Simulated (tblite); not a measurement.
# GFN2-xTB run of CH8FPSi2 (SMILES FC[SiH2]P[SiH3])

Aim: the energy change on altering one bond length of CH8FPSi2 at GFN2-xTB, from 2 runs. 

The results are computed with tblite 0.8.0.

29 further runs of the same task are left out: 29 set aside as unsound or not needed.

### Step 1. The structure to begin with

CH8FPSi2: 13 atoms, total charge 0, spin state singlet. SMILES: `FC[SiH2]P[SiH3]`. The shape is that of a GFN2-xTB optimisation. This is one conformer, not always the lowest.

Bond lengths: F1–C2 1.379 Å, C2–Si3 1.920 Å, Si3–P4 2.226 Å, P4–Si5 2.237 Å, C2–H6 1.092 Å, C2–H7 1.093 Å, Si3–H8 1.470 Å, Si3–H9 1.465 Å, P4–H10 1.384 Å, Si5–H11 1.463 Å, Si5–H12 1.461 Å, Si5–H13 1.468 Å. Some angles: F1–C2–Si3 110.1°, C2–Si3–P4 107.3°, Si3–P4–Si5 102.6°, F1–C2–H6 106.5°, F1–C2–H7 106.3°, Si3–C2–H6 112.4°, Si3–C2–H7 112.7°, C2–Si3–H8 105.4°, C2–Si3–H9 109.2°, P4–Si3–H8 117.1°.

### Step 2. Energy and gradient at GFN2-xTB

start.xyz reads:

```xyz
13

F     -0.619280     2.338610    -0.412690
C     -0.597520     1.686940     0.802070
Si    -1.288650    -0.093340     0.607320
P     -0.515440    -0.897480    -1.318880
Si     1.690660    -0.982070    -0.959950
H     -1.193180     2.291530     1.489040
H      0.442390     1.702170     1.139350
H     -0.895070    -0.802010     1.834020
H     -2.750310    -0.037310     0.526880
H     -0.768050    -2.218280    -0.991980
H      2.245400    -1.877560    -1.974480
H      2.207760     0.375240    -1.114590
H      2.041280    -1.486440     0.373900
```

run.py reads:

```python
# GFN2-xTB energy and gradient
import json
import numpy as np
from tblite.interface import Calculator
from tblite.interface import symbols_to_numbers

symbols = list(map(str, np.loadtxt("start.xyz", skiprows=2, usecols=0, dtype=str, ndmin=1)))
numbers = np.array(symbols_to_numbers(symbols))
positions = np.loadtxt("start.xyz", skiprows=2, usecols=(1, 2, 3), ndmin=2) / 0.52917721

xtb = Calculator("GFN2-xTB", numbers, positions, charge=0, uhf=0)
xtb.set("verbosity", 0)
xtb.set("accuracy", 0.1)
xtb.add("spin-polarization", 1.0)
wfn = xtb.singlepoint()

print(f"Total energy: {wfn.get('energy'):.8f} Eh")
eps = np.atleast_2d(wfn.get("orbital-energies")) * 27.211386
occ = np.atleast_2d(wfn.get("orbital-occupations"))
filled = occ.sum(axis=0) if eps.shape[0] == 1 else occ[0]
homo = np.nonzero(filled > 0.5)[0].max()
print(f"HOMO {eps[0, homo]:.4f} eV")
if homo + 1 < eps.shape[1]:
    print(f"LUMO {eps[0, homo + 1]:.4f} eV, gap {eps[0, homo + 1] - eps[0, homo]:.4f} eV")
mu = wfn.get("dipole") * 2.541746
print(f"dipole: {np.linalg.norm(mu):.4f} D, components " + " ".join(f"{c:.4f}" for c in mu))
q = wfn.get("charges")
g = wfn.get("gradient")
print("atom     charge      dE/dx        dE/dy        dE/dz   (Eh/bohr)")
for i, s in enumerate(symbols):
    print(f"{s:<2}{i + 1:<3} {q[i]:9.4f} {g[i, 0]:12.7f} {g[i, 1]:12.7f} {g[i, 2]:12.7f}")
print(f"gradient norm {np.linalg.norm(g):.6f} Eh/bohr")
out = {k: np.asarray(wfn.get(k)).tolist() for k in ("energy", "gradient", "charges", "dipole", "orbital-energies", "orbital-occupations")}
out.update(symbols=symbols, positions=(positions * 0.529177210903).tolist())
json.dump(out, open("results.json", "w"))
```

Run with:

```console
$ python run.py
```

What it wrote:

```text
Total energy: -16.92193202 Eh
HOMO -10.2737 eV
LUMO -5.9549 eV, gap 4.3188 eV
dipole: 3.2580 D, components 0.8894 -1.6388 2.6717
atom     charge      dE/dx        dE/dy        dE/dz   (Eh/bohr)
F 1     -0.2666   -0.0001010    0.0000143    0.0000323
C 2      0.0008   -0.0000222    0.0000024   -0.0000819
Si3      0.4588   -0.0000030   -0.0000433   -0.0000209
P 4     -0.3415    0.0003393    0.0000461   -0.0000432
Si5      0.4590   -0.0000936   -0.0001079   -0.0000359
H 6      0.0291   -0.0000337    0.0000174    0.0000995
H 7      0.0301    0.0000074    0.0000242   -0.0000422
H 8     -0.0746    0.0000682    0.0000507   -0.0000232
H 9     -0.0579    0.0000339   -0.0000040    0.0000627
H 10    -0.0056   -0.0000308    0.0000456   -0.0000106
H 11    -0.0747   -0.0000378   -0.0000261    0.0000048
H 12    -0.0778   -0.0000329   -0.0000128    0.0000332
H 13    -0.0791   -0.0000938   -0.0000065    0.0000254
gradient norm 0.000453 Eh/bohr
```

Run time: 0.43 s. Hardware: 1 thread of Intel Xeon at 2.50GHz (Skylake/Cascade Lake), shared host.

### Step 3. The distorted shape

geom.xyz reads:

```xyz
13

F     -0.934139     2.905537    -1.394034
C     -0.912379     2.253867    -0.179274
Si    -1.603509     0.473587    -0.374024
P     -0.830299    -0.330553    -2.300224
Si     1.375801    -0.415143    -1.941294
H     -1.508039     2.858457     0.507696
H      0.127531     2.269097     0.158006
H     -0.895070    -0.802010     1.834020
H     -3.065169     0.529617    -0.454464
H     -1.082909    -1.651353    -1.973324
H      1.930541    -1.310633    -2.955824
H      1.892901     0.942167    -2.095934
H      1.726421    -0.919513    -0.607444
```

job.py reads:

```python
import json
import numpy as np
from ase.io import read
from tblite.ase import TBLite
from ase.units import Debye

molecule = read("geom.xyz")
start = molecule.get_positions()

molecule.calc = TBLite(method="GFN2-xTB", charge=0, accuracy=0.1, spin_polarization=1.0)
print(f"Energy: {molecule.get_potential_energy():.6f} eV")
print(f"Dipole: {np.linalg.norm(molecule.get_dipole_moment()) / Debye:.4f} D")
print("Charges:", np.round(molecule.get_charges(), 4))
print("Forces (eV/angstrom):")
for a, F in zip(molecule, molecule.get_forces()):
    print(f"{a.symbol:<2} {F[0]:11.6f} {F[1]:11.6f} {F[2]:11.6f}")
json.dump(dict(energy=molecule.get_potential_energy(), forces=molecule.get_forces().tolist(), dipole=molecule.get_dipole_moment().tolist(), charges=molecule.get_charges().tolist(),
               symbols=molecule.get_chemical_symbols(), start=start.tolist(), final=molecule.positions.tolist()), open("results.json", "w"))
```

Run with:

```console
$ python job.py
```

What it wrote:

```text
------------------------------------------------------------
  cycle        total energy    energy error   density error
------------------------------------------------------------
      1     -16.49368700722  -1.6606969E+01   1.9636442E-01
      2     -16.68530150396  -1.9161450E-01   1.4632784E-01
      3     -16.79129597286  -1.0599447E-01   7.7686699E-02
      4     -16.79190774230  -6.1176945E-04   8.1189800E-02
      5     -16.81927807025  -2.7370328E-02   3.9718613E-02
      6     -16.82928854574  -1.0010475E-02   1.3939527E-02
      7     -16.83104915551  -1.7606098E-03   7.6676729E-03
      8     -16.83105751526  -8.3597521E-06   2.3018369E-03
      9     -16.83108300623  -2.5490971E-05   8.6366937E-04
     10     -16.83108613084  -3.1246063E-06   3.9317831E-04
     11     -16.83108652433  -3.9348954E-07   1.9062063E-04
     12     -16.83108669836  -1.7402852E-07   7.2323807E-05
     13     -16.83108672205  -2.3688806E-08   2.3225232E-05
     14     -16.83108672187   1.7639579E-10   1.7243653E-05
     15     -16.83108672356  -1.6898269E-09   6.8341176E-06
     16     -16.83108672373  -1.7418955E-10   2.5254225E-06
     17     -16.83108672373   1.9468871E-12   9.8889456E-07
------------------------------------------------------------

 total:                                   0.060 sec
Energy: -457.997198 eV
Dipole: 0.5713 D
Charges: [-0.261   0.0085  0.4876 -0.3059  0.4604  0.0373  0.0416 -0.2245 -0.0236
 -0.0079 -0.0698 -0.0773 -0.0655]
Forces (eV/angstrom):
F    -0.045133   -0.124003   -0.047275
C     0.138292    0.092429    0.290604
Si    0.533537   -0.934536    1.056419
P    -0.067636   -0.016047    0.345347
Si    0.180779   -0.062633    0.148652
H     0.001723   -0.007612    0.010258
H    -0.017038    0.000614    0.013524
H    -0.528526    1.070106   -1.767817
H    -0.062073   -0.069324    0.157804
H    -0.033352   -0.010673   -0.057147
H    -0.005951    0.010743   -0.048365
H    -0.021532    0.023751   -0.041538
H    -0.073092    0.027184   -0.060465
```

Run time: 2 s. Hardware: 1 thread of Intel Xeon at 2.50GHz (Skylake/Cascade Lake), shared host; peak memory 0.088 GiB.

### Step 4. Outcome

Level: GFN2-xTB.

| quantity | value |
| --- | --- |
| first shape: total energy | -16.92193 Eh |
| first shape: dipole moment | 3.26 D |
| first shape: HOMO energy | -10.27 eV |
| first shape: LUMO energy | -5.95 eV |
| first shape: HOMO–LUMO gap | 4.32 eV |
| first shape: largest force on an atom | 0.018 eV/Å |
| distorted shape: total energy | -16.83109 Eh |
| distorted shape: dipole moment | 0.57 D |
| distorted shape: largest force on an atom | 2.133 eV/Å |
| energy change with the Si3–H8 bond stretched from 1.470 to 2.647 Å | 2.472 eV |

In words: With the Si3–H8 bond stretched from 1.470 to 2.647 Å the energy rises by 2.47 eV (239 kJ/mol). Mulliken charges (first shape) run from -0.34 on P4 to +0.46 on Si5. Mulliken charges (distorted shape) run from -0.31 on P4 to +0.49 on Si3.
